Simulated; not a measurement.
# YPd2: a trial structure relaxed

Aim: relax YPd2 from this start, fluorite type (Fm-3m, No. 225), and see where it ends.

Program: an electronic-structure code. Level of theory: DFT PBE, scalar-relativistic, plane waves, PAW. These are calculated values, not measurements.

**1. Starting point**

Symmetry: Fm-3m, No. 225, cubic system. The conventional cell has a = 6.843 Å, b = 6.843 Å, c = 6.843 Å, α = 90.00°, β = 90.00°, γ = 90.00°. Y (site symmetry m-3m) has 8 Pd at 2.96 Å as nearest neighbours. Pd (site symmetry -43m) has 4 Y at 2.96 Å as nearest neighbours.

Structure file:

```xyz
3
Lattice="0.0000 3.4217 3.4217 3.4217 0.0000 3.4217 3.4217 3.4217 0.0000" Properties=species:S:1:pos:R:3 pbc="T T T"
Y     0.0000    0.0000    0.0000
Pd    1.7109    1.7109    1.7109
Pd    5.1326    5.1326    5.1326
```

This is candidate A: fluorite type (Fm-3m, No. 225).

**2. A first look at the start (candidate A)**

input.yaml

```yaml
crystal:
  lattice:
    - [0.0, 3.4217450491, 3.4217450491]
    - [3.4217450491, 0.0, 3.4217450491]
    - [3.4217450491, 3.4217450491, 0.0]
  atoms:
    - { symbol: "Y", position: [0.0, 0.0, 0.0] }
    - { symbol: Pd, position: [0.25, 0.25, 0.25] }
    - { symbol: Pd, position: [0.75, 0.75, 0.75] }
basis:
  ecutwfc: 420
kpoints:
  mp_grid: { grid: [4, 4, 4] }
hamiltonian:
  xc: pbe
scf:
  occupations: { method: gaussian, width: 0.1 }
  lower_state_search: "off"
output:
  forces: true
  stress: true
  eigenvalues: true
```

Started as:

```sh
$ dft run input.yaml --threads 1 --pin off --max-ram 2560MiB --backend cpu --events-out ev --progress --plain --runs-dir out
```

The log of the run, shortened:

```text
Warning: RAYON_NUM_THREADS=1 ignored (pool sized by the plan → 1); use --threads N
[...]
Pseudopotentials: kind: paw
Pseudopotential: Y, paw, valence charge 11, recommended cutoff 420 eV (normal), Y.paw
Pseudopotential: Pd, paw, valence charge 18, recommended cutoff 420 eV (normal), Pd.paw
Functional definition: PBE
[...]
Crystal: 3 atoms, lattice volume = 80.126 Å³
Basis set: ecut = 420 eV, 1471 PW (Γ), exchange–correlation on 72×72×72 points (8 copies of the dense FFT grid, shifted against one another)
Bands: 29, of which v1, the nominal top of the filled ones, is band 24 counted from 1 (23 counted from 0)
Symmetry: 48 space group operations
Space group: Fm-3m (ITA 225), of the structure as read, at distance tolerance 4.3e-5 Å
[...]
SCF iter   6: F=-17795.121647 eV  HF=-17795.121647 eV  |F-HF|=7.28e-12  |Δ(HF+E_count)|=  1.46e-10  Δρ=6.59e-7  dr2=2.38e-10  ethr=3.13e-11  ⟨swp⟩=5.1  Hψ=800  notcnv=0
[...]
SCF converged after 6 iterations
Free energy (F): -17795.121647 eV
[...]
E sigma→0 (E₀):  -17795.117750 eV
Entropy (-TS):   -0.007794 eV (-2.598 meV/atom)
Fermi energy:    10.076256 eV
[...]
--- Forces (eV/Å), atoms counted from 1 ---
  atom   1  Y     -0.00000000    -0.00000000    -0.00000000
  atom   2  Pd    -0.00000000     0.00000000     0.00000000
  atom   3  Pd     0.00000000    -0.00000000    -0.00000000
[...]
--- Stress (GPa, compression-positive) ---
       -8.279633      -0.000000       0.000000
        0.000000      -8.279633       0.000000
       -0.000000       0.000000      -8.279633
  P = ⅓ Tr σ = -8.2796 GPa (-82.796 kbar)
--- Band table (eV; the first three rows and the last of 8) ---
[...]
```

It took 1.1 s on 1 thread of Arm Neoverse V2, shared host; peak memory 0.32 GiB.

Read-out: pressure -8.3 GPa, largest force 0.00 eV/Å, gap on this mesh none (metal). With stress or forces this large, a rough relaxation on a coarse mesh goes ahead of the careful one.

**3. Coarse relaxation (candidate A)**

input.yaml, as its differences from that of step 2:

```diff
@@ -22 +22,6 @@
   eigenvalues: true
+relax:
+  adjacent_minimum: "off"
+  f_tol: 0.04
+  max_steps: 70
+  cell: { stress_tol: 0.4 }
```

Started as:

```sh
$ dft run input.yaml --threads 1 --pin off --max-ram 2560MiB --backend cpu --events-out ev --progress --plain --runs-dir out
```

The log of the run:

```text
Warning: RAYON_NUM_THREADS=1 ignored (pool sized by the plan → 1); use --threads N
Engine: dft, aarch64-unknown-linux-gnu
[... 4 set-up lines as earlier in the session ...]
  parameter kappa = 0.804
  parameter beta = 0.06672455060314922
  exchange = pbe_x(kappa = kappa, mu = beta*pi^2/3)
  correlation = pbe_c(beta = beta)
Crystal: 3 atoms, lattice volume = 80.126 Å³
Basis set: ecut = 420 eV, 1471 PW (Γ), exchange–correlation on 72×72×72 points (8 copies of the dense FFT grid, shifted against one another)
Bands: 29, of which v1, the nominal top of the filled ones, is band 24 counted from 1 (23 counted from 0)
[... 2 set-up lines as earlier in the session ...]
k-points: 8 of 64
Non-local potential: Y, projectors of the file, l = 0: 3, l = 1: 2, l = 2: 2, l = 3: 1
Non-local potential: Pd, projectors of the file, l = 0: 2, l = 1: 2, l = 2: 2, l = 3: 1
PAW form: soft (Blöchl's): semilocal exchange-correlation on the pseudo side does not see the compensation charge
PAW one-centre angular grid: Y, 590 points (default); XC on 64 Gauss nodes
PAW one-centre angular grid: Pd, 590 points (default); XC on 64 Gauss nodes
Initial density: superposition of atomic densities (neutral atoms: chi_scale 0, normalization atom), corrected by the library's trained network
Initial wavefunctions: pseudopotential atomic-orbital guess
Functional: x = pbe(κ = 0.804, μ = 0.2195149727645171), c = pbe(β = 0.06672455060314922)
SCF iter   1: F=—  HF=-17795.125503 eV  |F-HF|=—  |Δ(HF+E_count)|=         —  Δρ=5.11e-3  dr2=2.96e-2  ethr=1.77e-3  ⟨swp⟩=5.1  Hψ=885  notcnv=0
preconditioner: auto → LDOS  [insulator: Δε(μ)=0.260 eV  Ē_g=8.932 eV  σ=0.100 eV  W_gap=0.83  n_scr=14 (ndim 8)  ℏωp=22.3 eV  f_vac=0.052  D(μ)=1.45/eV (n_scr^D=8)  ε∞_Penn≈7.3  β→1.0]
SCF iter   2: F=—  HF=-17795.133453 eV  |F-HF|=—  |Δ(HF+E_count)|=   7.95e-3  Δρ=8.65e-3  dr2=6.85e-2  ethr=6.31e-5  ⟨swp⟩=2.1  Hψ=494  notcnv=0  defer=5
SCF iter   3: F=—  HF=-17795.121796 eV  |F-HF|=—  |Δ(HF+E_count)|=   1.17e-2  Δρ=1.02e-3  dr2=9.34e-4  ethr=6.31e-5  ⟨swp⟩=2.4  Hψ=357  notcnv=0  defer=5
SCF iter   4: F=—  HF=-17795.121656 eV  |F-HF|=—  |Δ(HF+E_count)|=   1.41e-4  Δρ=7.44e-5  dr2=5.35e-6  ethr=1.99e-6  ⟨swp⟩=2.0  Hψ=300  notcnv=0  defer=5
SCF iter   5: F=—  HF=-17795.121647 eV  |F-HF|=—  |Δ(HF+E_count)|=   8.65e-6  Δρ=7.78e-6  dr2=1.47e-8  ethr=1.14e-8  ⟨swp⟩=2.0  Hψ=353  notcnv=0  defer=4
SCF iter   6: F=-17795.121647 eV  HF=-17795.121647 eV  |F-HF|=7.28e-12  |Δ(HF+E_count)|=  1.46e-10  Δρ=6.59e-7  dr2=2.38e-10  ethr=3.13e-11  ⟨swp⟩=5.1  Hψ=800  notcnv=0
SCF 1 converged in 6 iterations: F = -17795.121647 eV  dr2 = 2.38e-10
relax step   1: F+E_penalty+E_count = -17795.12164702 eV  Δ(F+E_penalty+E_count) = +0.000e0 eV  max|allowed force component| = 7.083e-18 eV/Å  Δτ_max = 0.0000 Å  P = -8.280 GPa  Ω = 80.126 Å³  (6 SCF iters, dr2 threshold 1.00e-7 eV, accepted)
Crystal: 3 atoms, lattice volume = 68.969 Å³
Basis set: ecut = 420 eV, 1363 PW (Γ), exchange–correlation on 72×72×72 points (8 copies of the dense FFT grid, shifted against one another)
Initial density: handed on by an earlier stage of this run
Initial wavefunctions: those handed on with the density
iter 1 solved again at ethr=2.68e-3 eV; its pass at ethr=3.10e-3 eV (dr2=1.26e0 eV) is discarded
SCF iter   1: F=—  HF=-17795.694150 eV  |F-HF|=—  |Δ(HF+E_count)|=         —  Δρ=3.23e-2  dr2=1.27e0  ethr=2.68e-3  ⟨swp⟩=1.0  Hψ=1179  notcnv=0
preconditioner: auto → LDOS  [insulator: Δε(μ)=0.487 eV  Ē_g=9.305 eV  σ=0.100 eV  W_gap=0.79  n_scr=14 (ndim 8)  ℏωp=24.1 eV  f_vac=0.034  D(μ)=1.41/eV (n_scr^D=8)  ε∞_Penn≈7.7  β→1.0]
SCF iter   2: F=—  HF=-17795.929105 eV  |F-HF|=—  |Δ(HF+E_count)|=   2.35e-1  Δρ=5.49e-2  dr2=2.31e0  ethr=2.68e-3  ⟨swp⟩=3.8  Hψ=501  notcnv=0
SCF iter   3: F=—  HF=-17795.530778 eV  |F-HF|=—  |Δ(HF+E_count)|=   3.98e-1  Δρ=2.06e-2  dr2=3.18e-1  ethr=2.68e-3  ⟨swp⟩=2.8  Hψ=412  notcnv=0  defer=7
SCF iter   4: F=—  HF=-17795.474200 eV  |F-HF|=—  |Δ(HF+E_count)|=   5.66e-2  Δρ=1.07e-3  dr2=1.67e-3  ethr=6.77e-4  ⟨swp⟩=2.0  Hψ=350  notcnv=0  defer=7
SCF iter   5: F=—  HF=-17795.474084 eV  |F-HF|=—  |Δ(HF+E_count)|=   1.16e-4  Δρ=2.46e-4  dr2=6.33e-5  ethr=3.55e-6  ⟨swp⟩=2.2  Hψ=407  notcnv=0  defer=7
SCF iter   6: F=—  HF=-17795.474067 eV  |F-HF|=—  |Δ(HF+E_count)|=   1.69e-5  Δρ=7.15e-5  dr2=4.96e-6  ethr=1.35e-7  ⟨swp⟩=2.0  Hψ=311  notcnv=0  defer=7
SCF iter   7: F=—  HF=-17795.474067 eV  |F-HF|=—  |Δ(HF+E_count)|=   8.28e-7  Δρ=2.16e-5  dr2=4.71e-7  ethr=1.06e-8  ⟨swp⟩=2.0  Hψ=261  notcnv=0  defer=7
SCF iter   8: F=-17795.474067 eV  HF=-17795.474067 eV  |F-HF|=2.80e-9  |Δ(HF+E_count)|=   8.47e-8  Δρ=1.70e-6  dr2=3.28e-9  ethr=6.38e-10  ⟨swp⟩=8.5  Hψ=831  notcnv=0
SCF 2 converged in 8 iterations: F = -17795.474067 eV  dr2 = 3.28e-9
relax step   2: F+E_penalty+E_count = -17795.47406652 eV  Δ(F+E_penalty+E_count) = -3.524e-1 eV  max|allowed force component| = 3.200e-17 eV/Å  Δτ_max = 0.0000 Å  P = -0.616 GPa  Ω = 68.969 Å³  energy of the carried Pulay correction = +1.711e-3 eV  (8 SCF iters, dr2 threshold 3.00e-7 eV, accepted)
Crystal: 3 atoms, lattice volume = 68.207 Å³
iter 1 solved again at ethr=1.18e-5 eV; its pass at ethr=3.10e-3 eV (dr2=5.55e-3 eV) is discarded
SCF iter   1: F=—  HF=-17795.476363 eV  |F-HF|=—  |Δ(HF+E_count)|=         —  Δρ=2.24e-3  dr2=6.10e-3  ethr=1.18e-5  ⟨swp⟩=1.6  Hψ=1030  notcnv=0
preconditioner: auto → LDOS  [insulator: Δε(μ)=0.491 eV  Ē_g=9.557 eV  σ=0.100 eV  W_gap=0.83  n_scr=14 (ndim 8)  ℏωp=24.2 eV  f_vac=0.032  D(μ)=1.34/eV (n_scr^D=8)  ε∞_Penn≈7.4  β→1.0]
SCF iter   2: F=—  HF=-17795.476763 eV  |F-HF|=—  |Δ(HF+E_count)|=   4.01e-4  Δρ=3.38e-3  dr2=8.66e-3  ethr=1.18e-5  ⟨swp⟩=2.1  Hψ=343  notcnv=0
SCF iter   3: F=—  HF=-17795.475236 eV  |F-HF|=—  |Δ(HF+E_count)|=   1.53e-3  Δρ=8.34e-4  dr2=4.60e-4  ethr=1.18e-5  ⟨swp⟩=2.0  Hψ=306  notcnv=0
SCF iter   4: F=—  HF=-17795.475166 eV  |F-HF|=—  |Δ(HF+E_count)|=   6.98e-5  Δρ=3.39e-5  dr2=5.17e-7  ethr=9.79e-7  ⟨swp⟩=2.0  Hψ=311  notcnv=0
SCF iter   5: F=—  HF=-17795.475173 eV  |F-HF|=—  |Δ(HF+E_count)|=   7.12e-6  Δρ=5.27e-6  dr2=8.55e-9  ethr=6.38e-10  ⟨swp⟩=5.5  Hψ=931  notcnv=0
SCF iter   6: F=-17795.475173 eV  HF=-17795.475173 eV  |F-HF|=2.55e-10  |Δ(HF+E_count)|=   5.48e-9  Δρ=7.49e-7  dr2=3.41e-10  ethr=1.82e-11  ⟨swp⟩=1.9  Hψ=623  notcnv=0
SCF 3 converged in 6 iterations: F = -17795.475173 eV  dr2 = 3.41e-10
relax step   3: F+E_penalty+E_count = -17795.47517296 eV  Δ(F+E_penalty+E_count) = -1.106e-3 eV  max|allowed force component| = 1.388e-17 eV/Å  Δτ_max = 0.0000 Å  P = +0.213 GPa  Ω = 68.207 Å³  energy of the carried Pulay correction = +1.837e-3 eV  (6 SCF iters, dr2 threshold 3.00e-7 eV, accepted)
Basis set: ecut = 420 eV, 1363 PW (Γ), exchange–correlation on 64×64×64 points (8 copies of the dense FFT grid, shifted against one another)
Initial wavefunctions: pseudopotential atomic-orbital guess (no wavefunctions were taken with the density)
iter 1 solved again at ethr=3.78e-8 eV; its pass at ethr=3.10e-3 eV (dr2=1.78e-5 eV) is discarded
SCF iter   1: F=—  HF=-17795.472208 eV  |F-HF|=—  |Δ(HF+E_count)|=         —  Δρ=3.33e-4  dr2=1.24e-5  ethr=3.78e-8  ⟨swp⟩=3.4  Hψ=1508  notcnv=0
preconditioner: auto → LDOS  [insulator: Δε(μ)=0.488 eV  Ē_g=9.575 eV  σ=0.100 eV  W_gap=0.83  n_scr=14 (ndim 8)  ℏωp=24.2 eV  f_vac=0.032  D(μ)=1.33/eV (n_scr^D=8)  ε∞_Penn≈7.4  β→1.0]
SCF iter   2: F=—  HF=-17795.472230 eV  |F-HF|=—  |Δ(HF+E_count)|=   2.22e-5  Δρ=1.64e-4  dr2=1.55e-5  ethr=2.64e-8  ⟨swp⟩=2.0  Hψ=419  notcnv=0
SCF iter   3: F=—  HF=-17795.472219 eV  |F-HF|=—  |Δ(HF+E_count)|=   1.08e-5  Δρ=1.09e-4  dr2=9.00e-6  ethr=2.64e-8  ⟨swp⟩=2.0  Hψ=418  notcnv=0
SCF iter   4: F=—  HF=-17795.472223 eV  |F-HF|=—  |Δ(HF+E_count)|=   3.52e-6  Δρ=4.90e-5  dr2=1.76e-6  ethr=1.91e-8  ⟨swp⟩=1.2  Hψ=234  notcnv=0
SCF iter   5: F=—  HF=-17795.472223 eV  |F-HF|=—  |Δ(HF+E_count)|=   2.40e-8  Δρ=9.89e-6  dr2=7.12e-8  ethr=3.75e-9  ⟨swp⟩=2.1  Hψ=282  notcnv=0
SCF iter   6: F=-17795.472223 eV  HF=-17795.472223 eV  |F-HF|=7.93e-10  |Δ(HF+E_count)|=   1.25e-8  Δρ=1.09e-6  dr2=8.63e-10  ethr=4.09e-12  ⟨swp⟩=3.4  Hψ=958  notcnv=0
SCF 4 converged in 6 iterations: F = -17795.472223 eV  dr2 = 8.63e-10
relax step   4: F+E_penalty+E_count = -17795.47222268 eV  Δ(F+E_penalty+E_count) = +2.950e-3 eV  max|allowed force component| = 2.342e-17 eV/Å  Δτ_max = 0.0000 Å  P = +0.233 GPa  Ω = 68.207 Å³  stress off target by 2.33e-1 GPa  SCF on the basis re-selected at this cell (its energy is not comparable with the rows above)  (6 SCF iters)
basis re-selected at this cell: Δ(F+E_penalty+E_count) = +2.950e-3 eV, ΔP = +0.020 GPa vs the last step (what re-selecting the basis moved, of the pressure what is left beyond the Pulay correction that the steps carried, after the strain that the cell walked since its last selection, with what the two solves' SCF thresholds leave and, on support functions, any second-order correction that the steps lacked; it is no measure of the basis error at this ecutwfc). The dense FFT grid was sized anew with the basis: this SCF ran on 32×32×32 points, the steps before it on 36×36×36, so part of this shift can come from that change (see relax.cell in the input reference). This SCF's stress stands 2.33e-1 GPa from its target on what of the cell is left free (relax.cell.stress_tol is 4.00e-1 GPa) and its largest allowed force component is 2.34e-17 eV/Å (relax.f_tol is 4.00e-2 eV/Å): within both
SCF converged after 6 iterations
Free energy (F): -17795.472223 eV
Harris-Foulkes:  -17795.472223 eV  (|F-HF|=7.93e-10)
Internal energy: -17795.465554 eV  (E = F + TS)
E sigma→0 (E₀):  -17795.468888 eV
Entropy (-TS):   -0.006668 eV (-2.223 meV/atom)
Fermi energy:    12.676201 eV
--- Per-component energies (eV) ---
  E_band       = -629.047987
  E_kinetic    = 1338.915965
  E_local      = -5640.294624  (includes V_loc(G=0)·N_el)
  E_nonlocal   = 484.236961
  E_hartree    = 2263.826123
  E_xc         = -511.226627
  E_vxc        = -622.776724  (∫ρ·V_xc dr)
  E_paw        = -10328.064398  (= ΣΔE_a)
  E_vpaw       = -716.779532  (= ΣTr[D̂ρ^β])
  E_aug_tail   = 0.000377  (compensation charges beyond the density's cutoff)
  E_ewald      = -5402.859331
  E_smearing   = -0.006668  (= −TS)
  E_closure    = -0.000000  (closes the sum)
  Σ components = -17795.472223   (vs F -17795.472223, Δ=0.00e0)
--- Forces (eV/Å), atoms counted from 1 ---
  atom   1  Y     -0.00000000    -0.00000000    -0.00000000
  atom   2  Pd    -0.00000000    -0.00000000    -0.00000000
  atom   3  Pd     0.00000000     0.00000000     0.00000000
  max |Σ_I F_I| component: 1.33e-17 eV/Å
--- Stress (GPa, compression-positive) ---
        0.232831       0.000000       0.000000
        0.000000       0.232831       0.000000
        0.000000       0.000000       0.232831
  P = ⅓ Tr σ = 0.2328 GPa (2.328 kbar)
--- Band table (eV; the first three rows and the last of 8) ---
  k-point 0: bands = ["-71.7544", "-71.7493", "-37.5174", "-37.5174", "-37.5174", "-37.4894", "-37.4894", "-37.4894", "-29.7193", "-9.7933", "-9.7933", "-9.7933", "7.2890", "8.5746", "8.5746", "9.4819", "9.4819", "9.4819", "10.2553", "10.2553", "10.2553", "11.1742", "11.1742", "13.6379", "13.6379", "13.6379", "16.7113", "16.7113", "19.3195"]
  k-point 1: bands = ["-71.7536", "-71.7500", "-37.5138", "-37.5133", "-37.5133", "-37.4944", "-37.4935", "-37.4935", "-29.7160", "-9.8121", "-9.7929", "-9.7929", "8.0823", "8.8604", "8.8604", "9.2900", "9.5289", "9.5289", "10.1463", "10.1463", "10.4421", "10.6464", "10.6464", "12.2561", "14.3563", "14.3563", "16.3238", "16.3238", "19.1501"]
  k-point 2: bands = ["-71.7518", "-71.7518", "-37.5061", "-37.5038", "-37.5038", "-37.5036", "-37.5032", "-37.5032", "-29.7127", "-9.8304", "-9.7925", "-9.7925", "9.3111", "9.4584", "9.4584", "9.5037", "9.5526", "9.5526", "9.8327", "9.8327", "9.8970", "10.1377", "10.1377", "11.3352", "14.7261", "14.7261", "16.6702", "16.6702", "16.8179"]
  k-point 7: bands = ["-71.7518", "-71.7518", "-37.5250", "-37.5223", "-37.5037", "-37.5037", "-37.4852", "-37.4849", "-29.7105", "-9.8165", "-9.8165", "-9.7939", "8.8395", "8.8395", "9.0971", "9.2873", "9.7952", "9.8626", "9.8626", "10.1348", "10.1348", "10.3434", "12.8940", "12.9357", "12.9357", "12.9645", "16.3730", "16.3730", "16.4761"]
--- Relaxed structure (3 steps of the walk, 3 accepted, 1 SCFs on fresh bases) ---
  F+E_penalty+E_count = -17795.47222268 eV   max|allowed force component| = 2.342e-17 eV/Å   (the final SCF, on the basis selected at the relaxed cell)
  cell:  # Å, volume = 68.2070 Å³
    - [1.7515341363078588e-33, 3.2428957400946126, 3.2428957400946126]
    - [3.2428957400946126, 2.423685361116e-33, 3.2428957400946126]
    - [3.2428957400946126, 3.2428957400946126, -1.1239674167875548e-33]
  atoms:
    - { symbol: Y, position: [3.4225397327227705e-35, -6.031585010772677e-35, 5.601629983678308e-35] }
    - { symbol: Pd, position: [0.25, 0.25, 0.25] }
    - { symbol: Pd, position: [0.75, 0.75, 0.75] }
```

It took 4.7 s on 1 thread of Arm Neoverse V2, shared host; peak memory 0.33 GiB.

Relaxation path:

```
step  energy from step 1 (eV/cell)  largest force component (eV/Å)  pressure (GPa)  volume (Å³)
   1                        0.0000                          0.0000           -8.28        80.13
   2                       -0.3524                          0.0000           -0.62        68.97
   3                       -0.3535                          0.0000            0.21        68.21
   4                       -0.3506                          0.0000            0.23        68.21
```

Step 1 is the start. Step 4 repeats the geometry before it on a plane-wave basis chosen anew for that cell, so its energy need not be comparable with the rows above.

Lengths and angles in the start's conventional setting:

|  | before | after | change |
| --- | --- | --- | --- |
| a (Å) | 6.843 | 6.486 | -5.2 % |
| b (Å) | 6.843 | 6.486 | -5.2 % |
| c (Å) | 6.843 | 6.486 | -5.2 % |
| volume (Å³/atom) | 26.71 | 22.74 | -14.9 % |
| shortest distance (Å) | 2.963 | 2.808 | -5.2 % |
| space group (0.01 Å) | Fm-3m | Fm-3m | same |

Forces and stress were held to the start's 48 operations: a distortion of lower symmetry was not tested.

(Continued in part 2 of 3.)
